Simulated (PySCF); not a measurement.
# C₃H₇NSi₂: core binding energies at several levels of theory, part 3 of 4

PySCF 2.14.0. Atoms count from 0. The steps go on from the part before.

## Step 7: X-ray photoelectron lines: HF, X2C

Job settings and geometry (Å):

```
{"job": {"kind": "xps", "xc": "HF"}, "charge": 0, "multiplicity": 1}
N     -2.372733     2.381272     0.061646
C     -1.563897     1.548481     0.070136
C     -0.606464     0.485097     0.080536
Si    -1.323540    -1.278798     0.123237
C      0.716249     0.774267     0.061068
Si     2.124157    -0.474809     0.050984
H     -0.521067    -2.099079     1.077105
H     -1.253449    -1.885145    -1.238337
H     -2.739523    -1.198092     0.575610
H      0.997204     1.837032     0.045963
H      2.544728    -0.783812     1.451002
H      1.686469    -1.733383    -0.622136
H      3.274774     0.121349    -0.687261
```

Level: delta-SCF UKS HF, pcX-2 on the ionised atom, pcseg-1 elsewhere, spin-free X2C.

Output:

```text
ground state, core basis on atom 0 (N), 158 functions
  cycle   1  E = -750.93533957  |g| = 5.98e-01
  cycle   2  E = -751.01054232  |g| = 5.06e-01
  cycle   3  E = -751.06649572  |g| = 9.05e-02
  cycle   4  E = -751.06989952  |g| = 2.17e-02
  cycle   5  E = -751.07009180  |g| = 6.68e-03
  cycle   6  E = -751.07010890  |g| = 2.71e-03
  cycle   7  E = -751.07011155  |g| = 7.69e-04
  cycle   8  E = -751.07011173  |g| = 2.28e-04
  E(ground) = -751.07011173 Eh
hole in N 1s of atom 0
  cycle   1  E = -735.48498217  |g| = 1.82e+00
  cycle   2  E = -735.75250182  |g| = 1.24e+00
  cycle   3  E = -736.18335482  |g| = 2.04e-01
  cycle   4  E = -736.20006085  |g| = 5.73e-02
  cycle   5  E = -736.20233719  |g| = 2.75e-02
  cycle   6  E = -736.20382412  |g| = 2.08e-02
  cycle   7  E = -736.20520391  |g| = 1.59e-02
  cycle   8  E = -736.20670750  |g| = 9.51e-03
  cycle   9  E = -736.20723617  |g| = 4.86e-03
  cycle  10  E = -736.20734314  |g| = 3.97e-03
  cycle  11  E = -736.20743278  |g| = 3.42e-03
  cycle  12  E = -736.20757496  |g| = 2.60e-03
  cycle  13  E = -736.20770452  |g| = 1.48e-03
  cycle  14  E = -736.20773085  |g| = 7.79e-04
  cycle  15  E = -736.20773509  |g| = 4.89e-04
  E(ion) = -736.20773509 Eh   <S^2> = 1.0118   hole on atom = 1.000   binding energy = 404.426 eV
ground state, core basis on atom 1 (C), 158 functions
  cycle   1  E = -751.06287526  |g| = 3.38e-02
  cycle   2  E = -751.06296909  |g| = 1.99e-02
  cycle   3  E = -751.06304438  |g| = 6.70e-03
  cycle   4  E = -751.06305411  |g| = 5.07e-04
  cycle   5  E = -751.06305421  |g| = 2.08e-04
  E(ground) = -751.06305421 Eh
hole in C 1s of atom 1
  cycle   1  E = -739.77812514  |g| = 1.49e+00
  cycle   2  E = -739.97245669  |g| = 9.96e-01
  cycle   3  E = -740.27919806  |g| = 3.01e-01
  cycle   4  E = -740.31372121  |g| = 6.99e-02
  cycle   5  E = -740.31697332  |g| = 3.03e-02
  cycle   6  E = -740.31882809  |g| = 2.86e-02
  cycle   7  E = -740.32135278  |g| = 2.82e-02
  cycle   8  E = -740.32223942  |g| = 2.83e-02
  cycle   9  E = -740.32093819  |g| = 2.80e-02
  cycle  10  E = -740.31273933  |g| = 2.47e-02
[... 30 cycles left out ...]
  cycle  41  E = -740.31398445  |g| = 6.15e-02
  cycle  42  E = -740.31412314  |g| = 2.25e-02
  cycle  43  E = -740.28987583  |g| = 5.05e-02
  cycle  44  E = -740.30842413  |g| = 4.30e-02
  cycle  45  E = -740.31471339  |g| = 3.64e-02
  cycle  46  E = -740.31406537  |g| = 3.76e-02
  cycle  47  E = -740.31026244  |g| = 4.17e-02
  cycle  48  E = -740.31040394  |g| = 4.19e-02
  cycle  49  E = -740.31057327  |g| = 4.43e-02
  cycle  50  E = -740.31013714  |g| = 4.39e-02
hole again with damping 0.5
  cycle   1  E = -739.77812514  |g| = 1.49e+00
  cycle   2  E = -739.97245669  |g| = 9.96e-01
  cycle   3  E = -740.30849859  |g| = 1.14e-01
  cycle   4  E = -740.31402708  |g| = 4.96e-02
  cycle   5  E = -740.31541863  |g| = 3.63e-02
  cycle   6  E = -740.31747394  |g| = 2.95e-02
  cycle   7  E = -740.31954653  |g| = 2.85e-02
  cycle   8  E = -740.32239772  |g| = 2.83e-02
  cycle   9  E = -740.32302667  |g| = 2.83e-02
  cycle  10  E = -740.32210946  |g| = 2.82e-02
[... 60 cycles left out ...]
  cycle  71  E = -740.29331729  |g| = 4.57e-02
  cycle  72  E = -740.29015271  |g| = 5.67e-02
  cycle  73  E = -740.28878388  |g| = 5.81e-02
  cycle  74  E = -740.28888902  |g| = 5.73e-02
  cycle  75  E = -740.28742313  |g| = 6.06e-02
  cycle  76  E = -740.29327046  |g| = 4.77e-02
  cycle  77  E = -740.28946616  |g| = 5.64e-02
  cycle  78  E = -740.29058519  |g| = 5.44e-02
  cycle  79  E = -740.31117317  |g| = 2.47e-02
  cycle  80  E = -740.31394231  |g| = 2.30e-02
hole again, all orbitals by overlap
  cycle   1  E = -739.77812514  |g| = 1.49e+00
  cycle   2  E = -739.97245669  |g| = 9.96e-01
  cycle   3  E = -740.30849859  |g| = 1.14e-01
  cycle   4  E = -740.31402708  |g| = 4.96e-02
  cycle   5  E = -740.31541863  |g| = 3.63e-02
  cycle   6  E = -740.31747394  |g| = 2.95e-02
  cycle   7  E = -740.31954653  |g| = 2.85e-02
  cycle   8  E = -740.32239772  |g| = 2.83e-02
  cycle   9  E = -740.32302667  |g| = 2.83e-02
  cycle  10  E = -740.32210946  |g| = 2.82e-02
[... 60 cycles left out ...]
  cycle  71  E = -740.29331729  |g| = 4.57e-02
  cycle  72  E = -740.29015271  |g| = 5.67e-02
  cycle  73  E = -740.28878388  |g| = 5.81e-02
  cycle  74  E = -740.28888902  |g| = 5.73e-02
  cycle  75  E = -740.28742313  |g| = 6.06e-02
  cycle  76  E = -740.29327046  |g| = 4.77e-02
  cycle  77  E = -740.28946616  |g| = 5.64e-02
  cycle  78  E = -740.29058519  |g| = 5.44e-02
  cycle  79  E = -740.31117317  |g| = 2.47e-02
  cycle  80  E = -740.31394231  |g| = 2.30e-02
  E(ion) = -740.31394231 Eh   <S^2> = 0.9984   hole on atom = 1.000   binding energy = 292.498 eV
ground state, core basis on atom 2 (C), 158 functions
  cycle   1  E = -751.06107256  |g| = 3.08e-02
  cycle   2  E = -751.06120436  |g| = 6.21e-03
  cycle   3  E = -751.06121419  |g| = 3.39e-03
  cycle   4  E = -751.06121700  |g| = 9.76e-04
  cycle   5  E = -751.06121726  |g| = 3.76e-04
  E(ground) = -751.06121726 Eh
hole in C 1s of atom 2
  cycle   1  E = -739.76689338  |g| = 1.51e+00
  cycle   2  E = -740.02271285  |g| = 9.60e-01
  cycle   3  E = -740.33700799  |g| = 1.95e-01
  cycle   4  E = -740.35182469  |g| = 8.48e-02
  cycle   5  E = -740.35543349  |g| = 2.50e-02
  cycle   6  E = -740.35646823  |g| = 1.66e-02
  cycle   7  E = -740.35737119  |g| = 1.23e-02
  cycle   8  E = -740.35821265  |g| = 1.02e-02
  cycle   9  E = -740.35885808  |g| = 8.07e-03
  cycle  10  E = -740.35956698  |g| = 6.45e-03
  cycle  11  E = -740.35988131  |g| = 5.65e-03
  cycle  12  E = -740.36017700  |g| = 5.02e-03
  cycle  13  E = -740.36060292  |g| = 3.74e-03
  cycle  14  E = -740.36083813  |g| = 2.41e-03
  cycle  15  E = -740.36088514  |g| = 1.77e-03
  cycle  16  E = -740.36091815  |g| = 1.15e-03
  cycle  17  E = -740.36092658  |g| = 6.64e-04
  cycle  18  E = -740.36092977  |g| = 2.84e-04
  E(ion) = -740.36092977 Eh   <S^2> = 1.1206   hole on atom = 1.000   binding energy = 291.170 eV
ground state, core basis on atom 3 (Si), 169 functions
  cycle   1  E = -751.12386635  |g| = 7.31e-02
  cycle   2  E = -751.12406856  |g| = 1.03e-02
  cycle   3  E = -751.12408304  |g| = 6.98e-03
  cycle   4  E = -751.12409441  |g| = 1.56e-03
  cycle   5  E = -751.12409514  |g| = 4.92e-04
  E(ground) = -751.12409514 Eh
hole in Si 1s of atom 3
  cycle   1  E = -682.15705434  |g| = 4.32e+00
  cycle   2  E = -683.10860725  |g| = 1.00e+00
  cycle   3  E = -683.20622687  |g| = 9.77e-02
  cycle   4  E = -683.20864663  |g| = 5.06e-02
  cycle   5  E = -683.20977348  |g| = 1.09e-02
  cycle   6  E = -683.20987060  |g| = 4.93e-03
  cycle   7  E = -683.20991047  |g| = 2.80e-03
  cycle   8  E = -683.20992789  |g| = 1.40e-03
  cycle   9  E = -683.20993485  |g| = 8.00e-04
  cycle  10  E = -683.20993763  |g| = 6.54e-04
  cycle  11  E = -683.20993943  |g| = 6.37e-04
  cycle  12  E = -683.20994020  |g| = 6.43e-04
  cycle  13  E = -683.20993503  |g| = 5.95e-04
  cycle  14  E = -683.20992401  |g| = 4.83e-04
  E(ion) = -683.20992401 Eh   <S^2> = 0.7551   hole on atom = 1.000   binding energy = 1848.039 eV
hole in Si 2p of atom 3
  cycle   1  E = -746.86905902  |g| = 1.20e+00
  cycle   2  E = -747.15930888  |g| = 3.99e-01
  cycle   3  E = -747.18909990  |g| = 5.45e-02
  cycle   4  E = -747.19017206  |g| = 3.73e-02
  cycle   5  E = -747.19086924  |g| = 9.33e-03
  cycle   6  E = -747.19098775  |g| = 5.39e-03
  cycle   7  E = -747.19105305  |g| = 2.77e-03
  cycle   8  E = -747.19107140  |g| = 1.17e-03
  cycle   9  E = -747.19107553  |g| = 6.39e-04
  cycle  10  E = -747.19107717  |g| = 5.23e-04
  cycle  11  E = -747.19107819  |g| = 5.16e-04
  cycle  12  E = -747.19107844  |g| = 5.18e-04
  cycle  13  E = -747.19107528  |g| = 4.87e-04
  E(ion) = -747.19107528 Eh   <S^2> = 0.7611   hole on atom = 1.002   binding energy = 107.023 eV
  2p3/2 = 106.830 eV   2p1/2 = 107.424 eV
ground state, core basis on atom 4 (C), 158 functions
  cycle   1  E = -751.05913113  |g| = 2.99e-02
  cycle   2  E = -751.05927065  |g| = 5.73e-03
  cycle   3  E = -751.05928018  |g| = 3.64e-03
  cycle   4  E = -751.05928361  |g| = 7.79e-04
  cycle   5  E = -751.05928389  |g| = 4.13e-04
  E(ground) = -751.05928389 Eh
hole in C 1s of atom 4
  cycle   1  E = -739.77445196  |g| = 1.50e+00
  cycle   2  E = -740.02374626  |g| = 9.82e-01
  cycle   3  E = -740.36203251  |g| = 1.45e-01
  cycle   4  E = -740.37314045  |g| = 4.78e-02
  cycle   5  E = -740.37488809  |g| = 2.80e-02
  cycle   6  E = -740.37625116  |g| = 2.04e-02
  cycle   7  E = -740.37758552  |g| = 1.62e-02
  cycle   8  E = -740.37905837  |g| = 1.45e-02
  cycle   9  E = -740.38061823  |g| = 1.23e-02
  cycle  10  E = -740.38219959  |g| = 1.03e-02
  cycle  11  E = -740.38310951  |g| = 8.82e-03
  cycle  12  E = -740.38386160  |g| = 7.27e-03
  cycle  13  E = -740.38434052  |g| = 6.11e-03
  cycle  14  E = -740.38476187  |g| = 3.92e-03
  cycle  15  E = -740.38469407  |g| = 3.75e-03
  cycle  16  E = -740.38485434  |g| = 2.00e-03
  cycle  17  E = -740.38488047  |g| = 1.83e-03
  cycle  18  E = -740.38489489  |g| = 9.90e-04
  cycle  19  E = -740.38489923  |g| = 4.29e-04
  E(ion) = -740.38489923 Eh   <S^2> = 1.2923   hole on atom = 1.000   binding energy = 290.465 eV
ground state, core basis on atom 5 (Si), 169 functions
  cycle   1  E = -751.12380515  |g| = 7.27e-02
  cycle   2  E = -751.12400263  |g| = 8.41e-03
  cycle   3  E = -751.12401659  |g| = 3.87e-03
  cycle   4  E = -751.12402065  |g| = 9.87e-04
  cycle   5  E = -751.12402104  |g| = 4.21e-04
  E(ground) = -751.12402104 Eh
hole in Si 1s of atom 5
  cycle   1  E = -682.15729068  |g| = 4.32e+00
  cycle   2  E = -683.11116857  |g| = 1.00e+00
  cycle   3  E = -683.20763953  |g| = 8.52e-02
  cycle   4  E = -683.20992545  |g| = 2.93e-02
  cycle   5  E = -683.21036836  |g| = 8.11e-03
  cycle   6  E = -683.21045565  |g| = 5.06e-03
  cycle   7  E = -683.21048927  |g| = 2.81e-03
  cycle   8  E = -683.21050487  |g| = 1.46e-03
  cycle   9  E = -683.21051114  |g| = 8.78e-04
  cycle  10  E = -683.21051443  |g| = 7.57e-04
  cycle  11  E = -683.21051679  |g| = 7.57e-04
  cycle  12  E = -683.21051646  |g| = 7.53e-04
  cycle  13  E = -683.21050654  |g| = 5.68e-04
  cycle  14  E = -683.21049905  |g| = 3.59e-04
  E(ion) = -683.21049905 Eh   <S^2> = 0.7551   hole on atom = 1.000   binding energy = 1848.021 eV
hole in Si 2p of atom 5
  cycle   1  E = -746.86879542  |g| = 1.20e+00
  cycle   2  E = -747.16092544  |g| = 3.95e-01
  cycle   3  E = -747.19000058  |g| = 3.92e-02
  cycle   4  E = -747.19096625  |g| = 2.35e-02
  cycle   5  E = -747.19132575  |g| = 8.01e-03
  cycle   6  E = -747.19146412  |g| = 4.76e-03
  cycle   7  E = -747.19150965  |g| = 2.43e-03
  cycle   8  E = -747.19152115  |g| = 1.32e-03
  cycle   9  E = -747.19152523  |g| = 7.55e-04
  cycle  10  E = -747.19152750  |g| = 6.39e-04
  cycle  11  E = -747.19152891  |g| = 6.45e-04
  cycle  12  E = -747.19152768  |g| = 6.25e-04
  cycle  13  E = -747.19151966  |g| = 4.57e-04
  E(ion) = -747.19151966 Eh   <S^2> = 0.7611   hole on atom = 1.002   binding energy = 107.009 eV
  2p3/2 = 106.814 eV   2p1/2 = 107.408 eV
```

It took 2.7 min on 1 thread of Intel Xeon Platinum 8259CL at 2.50GHz, shared host; peak memory 0.69 GiB.

Diagnosis: The run did not converge. Numbers from the part that failed are no properties of the molecule.

## Step 8: Core holes by ΔSCF: SCAN, X2C

Same as in step 7 but for these lines:

```diff
@@ -1,2 +1,2 @@
-{"job": {"kind": "xps", "xc": "HF"}, "charge": 0, "multiplicity": 1}
+{"job": {"kind": "xps", "basis": "pcX-1"}, "charge": 0, "multiplicity": 1}
 N     -2.372733     2.381272     0.061646
```

Level: delta-SCF UKS SCAN, pcX-1 on the ionised atom, pcseg-1 elsewhere, spin-free X2C.

Output:

```text
ground state, core basis on atom 0 (N), 137 functions
  cycle   1  E = -753.19092567  |g| = 4.03e-01
  cycle   2  E = -753.04337927  |g| = 8.93e-01
  cycle   3  E = -753.22015706  |g| = 2.31e-01
  cycle   4  E = -753.23271513  |g| = 5.15e-02
  cycle   5  E = -753.23332084  |g| = 2.76e-02
  cycle   6  E = -753.23353148  |g| = 9.84e-03
  cycle   7  E = -753.23355657  |g| = 3.18e-03
  cycle   8  E = -753.23355871  |g| = 6.25e-04
  cycle   9  E = -753.23355926  |g| = 1.04e-04
  E(ground) = -753.30271722 Eh
hole in N 1s of atom 0
  cycle   1  E = -737.64584039  |g| = 1.84e+00
  cycle   2  E = -734.00524550  |g| = 2.71e+00
  cycle   3  E = -737.74440246  |g| = 8.97e-01
  cycle   4  E = -738.10755718  |g| = 7.15e-01
  cycle   5  E = -738.32753586  |g| = 2.54e-01
  cycle   6  E = -738.35750822  |g| = 7.12e-02
  cycle   7  E = -738.36011323  |g| = 2.91e-02
  cycle   8  E = -738.36057866  |g| = 8.95e-03
  cycle   9  E = -738.36066006  |g| = 6.77e-03
  cycle  10  E = -738.36070253  |g| = 4.35e-03
  cycle  11  E = -738.36073077  |g| = 1.64e-03
  cycle  12  E = -738.36073425  |g| = 6.08e-04
  cycle  13  E = -738.36073625  |g| = 3.14e-04
  E(ion) = -738.42999191 Eh   <S^2> = 0.8107   hole on atom = 1.000   binding energy = 404.707 eV
ground state, core basis on atom 1 (C), 137 functions
  cycle   1  E = -753.22938888  |g| = 7.48e-02
  cycle   2  E = -753.21890643  |g| = 2.25e-01
  cycle   3  E = -753.23051240  |g| = 1.43e-02
  cycle   4  E = -753.23056162  |g| = 5.77e-03
  cycle   5  E = -753.23057067  |g| = 2.00e-03
  cycle   6  E = -753.23057024  |g| = 7.99e-04
  cycle   7  E = -753.23057244  |g| = 1.24e-04
  E(ground) = -753.30314046 Eh
hole in C 1s of atom 1
  cycle   1  E = -741.94534785  |g| = 1.50e+00
  cycle   2  E = -735.70559824  |g| = 2.90e+00
  cycle   3  E = -737.31011552  |g| = 1.89e+00
  cycle   4  E = -742.01985198  |g| = 9.80e-01
  cycle   5  E = -742.40602265  |g| = 3.83e-01
  cycle   6  E = -742.46731245  |g| = 2.31e-01
  cycle   7  E = -742.49656511  |g| = 6.18e-02
  cycle   8  E = -742.49824888  |g| = 3.03e-02
  cycle   9  E = -742.49879343  |g| = 1.10e-02
  cycle  10  E = -742.49891645  |g| = 4.77e-03
  cycle  11  E = -742.49899706  |g| = 2.92e-03
  cycle  12  E = -742.49904118  |g| = 1.32e-03
  cycle  13  E = -742.49904783  |g| = 6.70e-04
  cycle  14  E = -742.49904887  |g| = 3.67e-04
  E(ion) = -742.56931991 Eh   <S^2> = 0.8183   hole on atom = 1.000   binding energy = 292.082 eV
ground state, core basis on atom 2 (C), 137 functions
  cycle   1  E = -753.23220245  |g| = 5.24e-02
  cycle   2  E = -753.22985990  |g| = 1.12e-01
  cycle   3  E = -753.23255658  |g| = 3.01e-02
  cycle   4  E = -753.23278091  |g| = 6.64e-03
  cycle   5  E = -753.23278765  |g| = 4.35e-03
  cycle   6  E = -753.23279148  |g| = 9.43e-04
  cycle   7  E = -753.23279291  |g| = 1.39e-04
  E(ground) = -753.30347341 Eh
hole in C 1s of atom 2
  cycle   1  E = -741.92773531  |g| = 1.52e+00
  cycle   2  E = -739.81596798  |g| = 2.48e+00
  cycle   3  E = -742.11798092  |g| = 8.83e-01
  cycle   4  E = -742.20182320  |g| = 7.62e-01
  cycle   5  E = -742.49864564  |g| = 1.75e-01
  cycle   6  E = -742.51712825  |g| = 5.55e-02
  cycle   7  E = -742.51866016  |g| = 2.89e-02
  cycle   8  E = -742.51919292  |g| = 8.41e-03
  cycle   9  E = -742.51927886  |g| = 4.27e-03
  cycle  10  E = -742.51932949  |g| = 2.76e-03
  cycle  11  E = -742.51935506  |g| = 1.53e-03
  cycle  12  E = -742.51936185  |g| = 6.44e-04
  cycle  13  E = -742.51936158  |g| = 3.05e-04
  E(ion) = -742.58859935 Eh   <S^2> = 0.8058   hole on atom = 1.000   binding energy = 291.567 eV
ground state, core basis on atom 3 (Si), 149 functions
  cycle   1  E = -753.32893983  |g| = 1.84e-01
  cycle   2  E = -753.32772965  |g| = 8.18e-02
  cycle   3  E = -753.32448908  |g| = 1.37e-01
  cycle   4  E = -753.32924248  |g| = 2.61e-02
  cycle   5  E = -753.32935827  |g| = 1.20e-02
  cycle   6  E = -753.32939077  |g| = 3.37e-03
  cycle   7  E = -753.32939501  |g| = 1.30e-04
  E(ground) = -753.35819660 Eh
hole in Si 1s of atom 3
  cycle   1  E = -684.38159838  |g| = 4.35e+00
  cycle   2  E = -684.47225489  |g| = 2.10e+00
  cycle   3  E = -684.86275902  |g| = 9.97e-01
  cycle   4  E = -685.15929013  |g| = 7.64e-01
  cycle   5  E = -685.40467128  |g| = 2.60e-01
  cycle   6  E = -685.42513851  |g| = 1.63e-01
  cycle   7  E = -685.43973727  |g| = 3.92e-02
  cycle   8  E = -685.44061649  |g| = 9.60e-03
  cycle   9  E = -685.44067642  |g| = 3.59e-03
  cycle  10  E = -685.44068184  |g| = 1.42e-03
  cycle  11  E = -685.44068462  |g| = 2.94e-04
  E(ion) = -685.47755943 Eh   <S^2> = 0.7523   hole on atom = 1.000   binding energy = 1847.126 eV
hole in Si 2p of atom 3
  cycle   1  E = -749.03674549  |g| = 1.23e+00
  cycle   2  E = -748.87427162  |g| = 1.09e+00
  cycle   3  E = -749.22696095  |g| = 4.98e-01
  cycle   4  E = -749.32969090  |g| = 2.59e-01
  cycle   5  E = -749.35490989  |g| = 1.05e-01
  cycle   6  E = -749.35893764  |g| = 6.05e-02
  cycle   7  E = -749.36107892  |g| = 9.20e-03
  cycle   8  E = -749.36112976  |g| = 3.02e-03
  cycle   9  E = -749.36113702  |g| = 1.23e-03
  cycle  10  E = -749.36113853  |g| = 4.74e-04
  E(ion) = -749.40139042 Eh   <S^2> = 0.7524   hole on atom = 1.002   binding energy = 107.670 eV
  2p3/2 = 107.446 eV   2p1/2 = 108.067 eV
ground state, core basis on atom 4 (C), 137 functions
  cycle   1  E = -753.23155788  |g| = 4.93e-02
  cycle   2  E = -753.22978803  |g| = 9.16e-02
  cycle   3  E = -753.23207595  |g| = 2.10e-02
  cycle   4  E = -753.23219875  |g| = 8.19e-03
  cycle   5  E = -753.23220831  |g| = 5.41e-03
  cycle   6  E = -753.23221503  |g| = 9.30e-04
  cycle   7  E = -753.23221689  |g| = 1.94e-04
  E(ground) = -753.30270064 Eh
hole in C 1s of atom 4
  cycle   1  E = -741.94448403  |g| = 1.51e+00
  cycle   2  E = -740.40749648  |g| = 2.19e+00
  cycle   3  E = -742.20156772  |g| = 8.14e-01
  cycle   4  E = -742.28518144  |g| = 7.16e-01
  cycle   5  E = -742.52624735  |g| = 2.01e-01
  cycle   6  E = -742.54522205  |g| = 4.00e-02
  cycle   7  E = -742.54628801  |g| = 1.58e-02
  cycle   8  E = -742.54647022  |g| = 8.54e-03
  cycle   9  E = -742.54654632  |g| = 4.03e-03
  cycle  10  E = -742.54659806  |g| = 2.77e-03
  cycle  11  E = -742.54661967  |g| = 1.24e-03
  cycle  12  E = -742.54662679  |g| = 5.53e-04
  cycle  13  E = -742.54662762  |g| = 2.54e-04
  E(ion) = -742.61585587 Eh   <S^2> = 0.8233   hole on atom = 1.000   binding energy = 290.804 eV
ground state, core basis on atom 5 (Si), 149 functions
  cycle   1  E = -753.32877383  |g| = 1.84e-01
  cycle   2  E = -753.32660598  |g| = 9.85e-02
  cycle   3  E = -753.32197926  |g| = 1.58e-01
  cycle   4  E = -753.32916826  |g| = 3.00e-02
  cycle   5  E = -753.32933110  |g| = 1.27e-02
  cycle   6  E = -753.32936695  |g| = 2.79e-03
  cycle   7  E = -753.32936869  |g| = 2.88e-04
  E(ground) = -753.35783294 Eh
hole in Si 1s of atom 5
  cycle   1  E = -684.38199461  |g| = 4.35e+00
  cycle   2  E = -684.22791426  |g| = 2.19e+00
  cycle   3  E = -684.46420597  |g| = 1.21e+00
  cycle   4  E = -685.07552532  |g| = 8.00e-01
  cycle   5  E = -685.36069602  |g| = 3.98e-01
  cycle   6  E = -685.41046012  |g| = 2.42e-01
  cycle   7  E = -685.44056458  |g| = 5.94e-02
  cycle   8  E = -685.44242812  |g| = 1.17e-02
  cycle   9  E = -685.44251487  |g| = 3.32e-03
  cycle  10  E = -685.44252067  |g| = 1.66e-03
  cycle  11  E = -685.44252183  |g| = 5.30e-04
  cycle  12  E = -685.44252298  |g| = 2.15e-04
  E(ion) = -685.47933434 Eh   <S^2> = 0.7524   hole on atom = 1.000   binding energy = 1847.068 eV
hole in Si 2p of atom 5
  cycle   1  E = -749.03779128  |g| = 1.23e+00
  cycle   2  E = -748.76266295  |g| = 1.16e+00
  cycle   3  E = -749.15178460  |g| = 5.78e-01
  cycle   4  E = -749.32290740  |g| = 2.84e-01
  cycle   5  E = -749.35350249  |g| = 1.37e-01
  cycle   6  E = -749.36036656  |g| = 7.73e-02
  cycle   7  E = -749.36339189  |g| = 1.16e-02
  cycle   8  E = -749.36347036  |g| = 3.49e-03
  cycle   9  E = -749.36347781  |g| = 1.47e-03
  cycle  10  E = -749.36347964  |g| = 4.82e-04
  E(ion) = -749.40301161 Eh   <S^2> = 0.7520   hole on atom = 1.002   binding energy = 107.616 eV
  2p3/2 = 107.401 eV   2p1/2 = 108.021 eV
```

Wall time 92 s (1 thread of Intel Xeon Platinum 8259CL at 2.50GHz, shared host); peak memory 0.52 GiB.

The holes in one table. −ε is the ground-state orbital energy:

```tsv
hole	stands for	environment	ΔSCF (eV; 2p as the shell's mean)	−ε (eV)	⟨S²⟩
N1s on N0	N0	nitrile nitrogen	404.71	386.0	0.811
C1s on C1	C1	nitrile carbon	292.08	274.7	0.818
C1s on C2	C2	fully substituted alkene carbon	291.57	275.3	0.806
Si1s on Si3	Si3	silicon bonded to C, 3 H	1847.13	1794.0	0.752
Si2p on Si3	Si3	silicon bonded to C, 3 H	107.65	96.9	0.752
C1s on C4	C4	alkene CH	290.80	274.8	0.823
Si1s on Si5	Si5	silicon bonded to C, 3 H	1847.07	1794.0	0.752
Si2p on Si5	Si5	silicon bonded to C, 3 H	107.61	96.9	0.752
```

With the spin-orbit splitting: Si3 2p3/2 107.45, 2p1/2 108.07 eV; Si5 2p3/2 107.40, 2p1/2 108.02 eV. The table gives each 2p level as the mean over the whole 2p shell (two parts 2p3/2, one part 2p1/2), which differs a little from the single hole in the log.

[end of part 3 of 4]
